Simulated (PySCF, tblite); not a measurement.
# C6H10BBrO: geometry, infrared bands and NMR shifts

Wanted: the infrared bands and NMR shifts of C6H10BBrO (`C#C[B@@H-](Br)[O+]1CCCC1`), by calculation.

Programs: tblite 0.8.0 and PySCF 2.14.0, with density-fitted response routines of our own. Each step states its level of theory. These are calculated values for one molecule in the gas phase, unless marked as measured. Atoms count from 0, in the outputs and in this text.

### Step 1. Starting geometry

19 atoms, charge 0, multiplicity 1; geometry from: force field or distance geometry start.

Bonds of the start (Å): C0–C1 1.23, C1–B2 1.53, B2–Br3 1.99, B2–O4 1.48, O4–C5 1.40, C5–C6 1.50, C6–C7 1.53, C7–C8 1.51, C8–O4 1.38, C0–H9 1.06, B2–H10 1.20, C5–H11 1.12, C5–H12 1.10, C6–H13 1.10, C6–H14 1.11, C7–H15 1.10, C7–H16 1.12, C8–H17 1.12, C8–H18 1.10.

### Step 2. Geometry optimisation with GFN2-xTB

The job: settings as JSON, then the geometry in Å.

```
{"job": {"kind": "relax", "xc": "GFN2-xTB", "basis": "xTB"}, "charge": 0, "multiplicity": 1}
C      3.684100     0.139200    -0.770100
C      2.594900    -0.341500    -0.456200
B      1.247100    -0.947100    -0.056500
Br     1.490700    -2.305700     1.374300
O      0.272100     0.099900     0.338400
C     -0.180800     0.699100    -0.841700
C     -1.514800     1.246200    -0.430400
C     -2.067900     0.028900     0.312900
C     -0.813700    -0.462300     0.984300
H      4.622200     0.553100    -1.053200
H      0.808000    -1.507400    -1.019600
H     -0.266100    -0.084100    -1.630800
H      0.508600     1.480600    -1.207800
H     -2.086700     1.451700    -1.341900
H     -1.468700     2.104100     0.278100
H     -2.888400     0.295700     0.999000
H     -2.364600    -0.717900    -0.471600
H     -0.817100    -0.158300     2.058700
H     -0.768700    -1.564800     0.941900
```

Command:

```sh
OMP_NUM_THREADS=1 python probes_run.py task.json out
```

The driver reads the jobs from task.json and runs them one after another.

Output:

```text
step      E/eV     max force
  0    -742.20461    3.689
  1    -742.26613    9.057
  2    -742.57953    1.389
  3    -742.66170    0.873
  4    -742.74741    0.568
  5    -742.80782    0.671
  6    -742.84446    0.425
  7    -742.87059    0.385
  8    -742.89838    0.416
  9    -742.92610    0.470
 10    -742.94691    0.372
 11    -742.96044    0.254
 12    -742.96915    0.262
 13    -742.97627    0.281
 14    -742.98379    0.237
 15    -742.98997    0.190
 16    -742.99355    0.100
 17    -742.99581    0.118
 18    -742.99793    0.146
 19    -743.00006    0.124
 20    -743.00217    0.093
 21    -743.00395    0.093
 22    -743.00539    0.108
 23    -743.00675    0.119
 24    -743.00802    0.080
 25    -743.00892    0.065
 26    -743.00954    0.067
 27    -743.01016    0.076
 28    -743.01093    0.065
 29    -743.01180    0.063
 30    -743.01269    0.069
 31    -743.01361    0.071
 32    -743.01469    0.093
 33    -743.01598    0.112
 34    -743.01725    0.089
 35    -743.01824    0.064
 36    -743.01898    0.060
 37    -743.01968    0.067
 38    -743.02040    0.063
 39    -743.02108    0.064
 40    -743.02170    0.062
 41    -743.02229    0.053
 42    -743.02290    0.059
 43    -743.02354    0.071
 44    -743.02423    0.079
 45    -743.02495    0.058
 46    -743.02571    0.060
 47    -743.02664    0.072
 48    -743.02795    0.131
 49    -743.02976    0.167
 50    -743.03178    0.145
 51    -743.03346    0.091
 52    -743.03470    0.067
 53    -743.03570    0.072
 54    -743.03668    0.066
 55    -743.03743    0.054
 56    -743.03784    0.040
 57    -743.03808    0.047
 58    -743.03831    0.044
 59    -743.03856    0.040
 60    -743.03874    0.025
 61    -743.03884    0.026
 62    -743.03899    0.025
 63    -743.03915    0.029
 64    -743.03932    0.025
 65    -743.03947    0.028
 66    -743.03967    0.031
 67    -743.03995    0.042
 68    -743.04035    0.055
 69    -743.04079    0.049
 70    -743.04118    0.039
 71    -743.04153    0.044
 72    -743.04191    0.046
 73    -743.04227    0.043
 74    -743.04254    0.040
 75    -743.04271    0.039
 76    -743.04285    0.035
 77    -743.04300    0.033
 78    -743.04315    0.025
 79    -743.04330    0.029
 80    -743.04347    0.032
 81    -743.04368    0.034
 82    -743.04389    0.032
 83    -743.04407    0.027
 84    -743.04421    0.044
 85    -743.04431    0.028
 86    -743.04439    0.038
 87    -743.04445    0.014
 88    -743.04450    0.021
 89    -743.04453    0.022
 90    -743.04456    0.015
 91    -743.04457    0.007
```

Along the way: (not every step is listed)

```
step  energy from step 0 (eV)  largest force (eV/Å)
   0                   0.0000                3.6893
   1                  -0.0615                9.0573
   2                  -0.3749                1.3888
   3                  -0.4571                0.8726
   4                  -0.5428                0.5684
   5                  -0.6032                0.6712
   6                  -0.6399                0.4251
   7                  -0.6660                0.3848
   8                  -0.6938                0.4164
  15                  -0.7854                0.1901
  22                  -0.8008                0.1083
  29                  -0.8072                0.0631
  36                  -0.8144                0.0600
  43                  -0.8189                0.0709
  50                  -0.8272                0.1449
  57                  -0.8335                0.0473
  64                  -0.8347                0.0248
  71                  -0.8369                0.0444
  78                  -0.8385                0.0253
  85                  -0.8397                0.0277
  86                  -0.8398                0.0377
  87                  -0.8398                0.0144
  88                  -0.8399                0.0214
  89                  -0.8399                0.0220
  90                  -0.8400                0.0149
  91                  -0.8400                0.0075
```

Close pairs (by a distance rule), those that changed most:

```
  bond  before (Å)  after (Å)  change (Å)
 B2–O4       1.484      1.646      +0.161
 O4–C8       1.383      1.441      +0.058
C7–H16       1.123      1.090      -0.033
 C0–C1       1.231      1.201      -0.030
 O4–C5       1.399      1.428      +0.029
 C7–C8       1.505      1.530      +0.025
C6–H14       1.114      1.091      -0.023
C8–H17       1.117      1.094      -0.023
```

The next job starts from the end point, and lists it.

### Step 3. Infrared spectrum with GFN2-xTB

The job: settings as JSON, then the geometry in Å.

```
{"job": {"kind": "ir", "xc": "GFN2-xTB", "basis": "xTB"}, "charge": 0, "multiplicity": 1}
C      3.560535     0.227315    -0.982630
C      2.605501    -0.369279    -0.564491
B      1.436193    -1.182476     0.019016
Br     1.823169    -1.869935     1.842161
O      0.223649    -0.107096     0.303726
C     -0.119639     0.730593    -0.800176
C     -1.465262     1.316386    -0.401412
C     -2.146180     0.100888     0.228286
C     -0.981410    -0.645631     0.882624
H      4.393507     0.749091    -1.356014
H      0.991100    -2.033011    -0.689794
H     -0.197696     0.134753    -1.718418
H      0.677642     1.465578    -0.919198
H     -2.011090     1.718799    -1.250831
H     -1.325573     2.104942     0.338809
H     -2.909304     0.374977     0.952493
H     -2.607892    -0.514226    -0.544761
H     -0.922286    -0.468893     1.960203
H     -1.034767    -1.723524     0.708107
```

Output:

```text
mode    cm-1     km/mol
  1      39.0      0.91
  2      50.3      1.34
  3      93.5      0.14
  4     118.4      2.30
  5     140.9      0.05
  6     213.0      0.42
  7     231.0      1.25
  8     280.9      1.10
  9     310.0     15.86
 10     357.5      6.94
 11     488.9     89.33
 12     571.2      3.94
 13     593.8      5.30
 14     672.5     22.51
 15     686.5     14.91
 16     695.6     56.46
 17     843.1      4.02
 18     878.0      6.12
 19     897.2      4.02
 20     912.4    109.65
 21     943.2      5.03
 22     989.6      9.88
 23     993.0     52.15
 24    1006.6     67.74
 25    1068.8     52.65
 26    1082.6    135.80
 27    1095.9      1.50
 28    1125.4      0.91
 29    1158.9      3.65
 30    1176.5     11.00
 31    1207.9      2.64
 32    1214.4      8.75
 33    1284.8      0.41
 34    1306.3      1.08
 35    1315.5      1.05
 36    1320.2      5.12
 37    1469.9      1.56
 38    1472.3      6.91
 39    1479.6      1.44
 40    1495.3      0.71
 41    2230.9      6.51
 42    2437.6    128.45
 43    2918.3     23.83
 44    2960.8      5.73
 45    2979.3     16.63
 46    2997.3      1.90
 47    3004.8      9.53
 48    3011.0     40.28
 49    3039.4     15.30
 50    3042.5     23.86
 51    3365.7      3.55
```

The strongest bands and the atoms that carry them (share of the mass-weighted mode):

```
cm⁻¹  km/mol                                 atoms
 489    89.3                      B2 55 %, C1 26 %
 696    56.5             H9 44 %, B2 16 %, O4 12 %
 912   109.7             O4 27 %, C8 27 %, C5 19 %
 993    52.1  H10 21 %, C8 16 %, O4 12 %, H13 10 %
1007    67.7                              H10 64 %
1069    52.6                     H10 43 %, B2 21 %
1083   135.8   O4 23 %, H10 17 %, C5 17 %, C8 12 %
2438   128.4                              H10 93 %
```

### Step 4. NMR shieldings: PBE0/pcSseg-1

The job, as its differences from that of step 3:

```diff
@@ -1,2 +1,2 @@
-{"job": {"kind": "ir", "xc": "GFN2-xTB", "basis": "xTB"}, "charge": 0, "multiplicity": 1}
+{"job": {"kind": "nmr", "xc": "PBE0", "basis": "pcSseg-1"}, "charge": 0, "multiplicity": 1}
 C      3.560535     0.227315    -0.982630
```

With the program's defaults for keys left out, this is: GIAO PBE0/pcSseg-1 NMR shielding, non-relativistic, gas phase.

Output:

```text
coarse grid: 73496 points
cycle   1  E = -2907.7782103192  dE = -2.445e-02  |g| = 8.109e-01  |ddm| = 3.959e+00
cycle   2  E = -2907.7793481659  dE = -1.138e-03  |g| = 5.811e-01  |ddm| = 1.024e+00
cycle   3  E = -2907.8224001437  dE = -4.305e-02  |g| = 2.879e-01  |ddm| = 6.030e-01
cycle   4  E = -2907.8384757129  dE = -1.608e-02  |g| = 9.583e-02  |ddm| = 2.362e-01
cycle   5  E = -2907.8406285156  dE = -2.153e-03  |g| = 2.444e-02  |ddm| = 8.293e-02
cycle   6  E = -2907.8407517957  dE = -1.233e-04  |g| = 7.124e-03  |ddm| = 1.947e-02
cycle   7  E = -2907.8407620309  dE = -1.024e-05  |g| = 1.022e-03  |ddm| = 6.461e-03
cycle   8  E = -2907.8407622405  dE = -2.096e-07  |g| = 3.860e-04  |ddm| = 1.261e-03
final grid: 156464 points
cycle   9  E = -2907.8407919671  dE = -9.555e-08  |g| = 4.495e-04  |ddm| = 4.465e-03
cycle  10  E = -2907.8407919268  dE =  4.034e-08  |g| = 6.088e-04  |ddm| = 9.445e-04
cycle  11  E = -2907.8407920126  dE = -8.577e-08  |g| = 1.547e-04  |ddm| = 5.026e-04
cycle  12  E = -2907.8407920185  dE = -5.983e-09  |g| = 1.742e-05  |ddm| = 1.155e-04
cycle  13  E = -2907.8407920186  dE = -6.594e-11  |g| = 8.359e-06  |ddm| = 2.333e-05
converged SCF energy = -2907.8407920186

GIAO shielding tensors (ppm)
atom      isotropic    diamagn.    paramagn.     s11        s22        s33       span
  0 C       88.724     261.243    -172.518     18.335     26.300    221.539    203.204
  1 C       90.347     258.652    -168.305    -18.561     -8.227    297.830    316.391
  2 B       98.212     181.648     -83.437     82.656     88.450    123.529     40.873
  3 Br    2556.752    3123.883    -567.131   2158.231   2682.021   2830.005    671.774
  4 O      265.876     401.987    -136.111    151.998    288.411    357.219    205.221
  5 C      111.673     245.499    -133.826     69.320    105.374    160.324     91.003
  6 C      157.782     249.890     -92.108    134.929    166.551    171.868     36.939
  7 C      159.289     251.199     -91.910    135.193    170.208    172.465     37.272
  8 C      111.342     243.319    -131.977     65.805    102.634    165.588     99.783
  9 H       29.529      33.764      -4.235     24.839     25.069     38.680     13.841
 10 H       27.737      28.474      -0.738     24.880     27.998     30.331      5.451
 11 H       28.116      30.818      -2.702     22.532     27.984     33.831     11.300
 12 H       26.751      30.701      -3.950     20.629     28.170     31.453     10.824
 13 H       29.723      29.124       0.600     25.219     26.366     37.585     12.366
 14 H       29.615      30.439      -0.824     25.260     27.112     36.474     11.214
 15 H       29.628      28.811       0.818     25.096     26.501     37.288     12.193
 16 H       29.648      30.099      -0.451     24.796     27.534     36.613     11.817
 17 H       27.094      29.469      -2.375     20.107     28.784     32.391     12.284
 18 H       27.378      29.181      -1.803     20.930     29.794     31.408     10.479
```

It took 1.9 min on 1 thread of Arm Neoverse N1, shared host; peak memory 1 GiB.

Shifts follow as δ = σ(reference) − σ, with reference shieldings (ppm) from runs at the same level and on the same kind of geometry: ¹H TMS 31.72, ¹³C TMS 186.9, ¹⁷O H2O 336.1, ¹¹B BF3·OEt2 100.1, ⁷⁹Br HBr 2622. The references are single molecules in the gas phase, so shifts against H2O, NH3, PH3, H3PO4 or CFCl3 are not on the usual liquid scales and can be off by tens of ppm. Atoms listed in one row are averaged.

```
   atoms                             environment  σ (ppm)  δ (ppm)  δ scaled to CDCl3
      C0                  terminal alkyne carbon     88.7     98.2               93.9
      C1                           alkyne carbon     90.3     96.6               92.3
  C5, C8                     sp3 CH2 bonded to O    111.5     75.4               71.7
  C6, C7                       sp3 CH2 in a ring    158.5     28.4               25.8
H12, H18      hydrogen on an sp3 CH2 bonded to O    27.06     4.65               4.49
H11, H17      hydrogen on an sp3 CH2 bonded to O    27.60     4.11               3.98
     H10  hydrogen on a boron bonded to C, Br, O    27.74     3.98                  –
      H9    hydrogen on a terminal alkyne carbon    29.53     2.19               2.17
H14, H16        hydrogen on an sp3 CH2 in a ring    29.63     2.09               2.07
H13, H15        hydrogen on an sp3 CH2 in a ring    29.68     2.04               2.03
      B2             boron bonded to C, Br, O, H     98.2      1.9                  –
     Br3                     bromine bonded to B     2557       65                  –
      O4          donor oxygen of a Lewis adduct    265.9     70.2                  –
```

The scaled column applies a straight-line fit of computed shieldings to shifts measured in CDCl3, with any fitted terms for Cl, Br or S neighbours (root-mean-square error 0.16 ppm for H, 1.9 ppm for C).

Charges from the same density, by scheme (e):

```
 atoms  Mulliken    IAO  Hirshfeld  ESP fit
    C0     -0.32  -0.23      -0.11    -0.42
    C1     -0.01  -0.13      -0.14    -0.01
    B2      0.41  -0.05       0.05    -0.04
   Br3     -0.36  -0.17      -0.16    -0.22
    O4     -0.57  -0.19       0.01    -0.11
C5, C8      0.07  -0.07       0.02     0.12
C6, C7     -0.26  -0.27      -0.06    -0.08
```

Mayer bond orders: C0–C1 2.56, C1–B2 0.92, B2–Br3 0.89, B2–O4 0.45, O4–C5 0.80, C5–C6 1.03, C6–C7 1.03, C7–C8 1.04, C8–O4 0.79.

Ring of atoms O4, C5, C6, C7, C8: NICS(0) -8.3, NICS(1) -3.8, NICS(1)zz -4.3 ppm (means of both faces).

The fields below are evaluated on a grid from the run's orbitals.

Frontier orbitals at PBE0/pcSseg-1, with the share of their density that lies nearest to each atom:

```
orbital  energy (eV)                                                  lies on
   HOMO        -7.00                          Br3 78 %; C0, C1 about 6 % each
   LUMO         0.36  C0, C1 about 16 % each; B2 14 %; H9, H10 about 6 % each
```

ELF in a plane through or near 8 of the atoms.

Ten even steps from ' ' (0.00) to '@' (1.00):
```
                                                        
                  ..::::..                              
              ..==++****++::                            
              --**%%%%%%##==                            
            ..++%%%%**##%%==                            
            ..==####--**##..  ----                      
                --**%%##==  ::##**::                    
            ..  ..--==--::::--::..==..--**--            
          --==++**##--..######..::%%++%%@@%%..          
        ::++##%%::++%%--%%--**--**++--@@@@@@::          
        ::**==**==--**  --%%##..--%%++##%%**            
      ==@@@@----%%##::..++--..%%==++**::                
      ##@@@@%%**##**  **@@%%==@@--..++..                
      ##@@@@%%====::  @@@@@@++==++@@@@**                
        ==**......    ##@@##..  ==@@@@##                
                        ..      ..++++..                
                                                        
                                                        
                                                        
                                                        
```
The map spans 14.0 Å across and 10.5 Å up, centred on the molecule. Atoms in the plane (x, y in Å): C0 (-3.6, -0.7), C1 (-2.7, 0.0), O4 (-0.2, 0.3), C6 (1.6, -1.2), C7 (2.2, 0.1), C8 (1.0, 1.1), H9 (-4.4, -1.4), H12 (-0.6, -1.7).

On the surface of density 0.002 e/bohr³ the electrostatic potential runs from -1.56 V near C1 to 1.33 V near H13.

### Step 5. Results

```
                                                               quantity                                   value
                              strongest single infrared mode (GFN2-xTB)                   1083 cm⁻¹, 136 km/mol
                                           zero-point energy (GFN2-xTB)                           93.3 kcal/mol
¹³C shifts against TMS (PBE0/pcSseg-1, means over atoms taken as alike)              98.2, 96.6, 75.4, 28.4 ppm
 ¹H shifts against TMS (PBE0/pcSseg-1, means over atoms taken as alike)  4.65, 4.11, 3.98, 2.19, 2.09, 2.04 ppm
                            ¹¹B shifts against BF3·OEt2 (PBE0/pcSseg-1)                                 1.9 ppm
                                ⁷⁹Br shifts against HBr (PBE0/pcSseg-1)                                  65 ppm
                                 ¹⁷O shifts against H2O (PBE0/pcSseg-1)                                70.2 ppm
                                  surface potential, least and greatest                      -1.56 V and 1.33 V
```

**Reading.** The optimisation took 91 steps and gained 0.840 eV; among the close pairs (by a distance rule), B2–O4 changed most, from 1.484 to 1.646 Å. No mode is imaginary among the 51: a minimum at this level. The strongest single mode, at 1083 cm⁻¹, is spread over several atoms, O4, H10, C5, C8 among them. GFN2-xTB is a fitted tight-binding method: band positions and strengths are rough. Its intensities can rank the bands wrongly. At PBE0/pcSseg-1: The largest span, 672 ppm, is at Br3, where the paramagnetic term is -567 ppm. Spin-orbit coupling is left out, which matters for shieldings and couplings at and beside the heavy atoms.
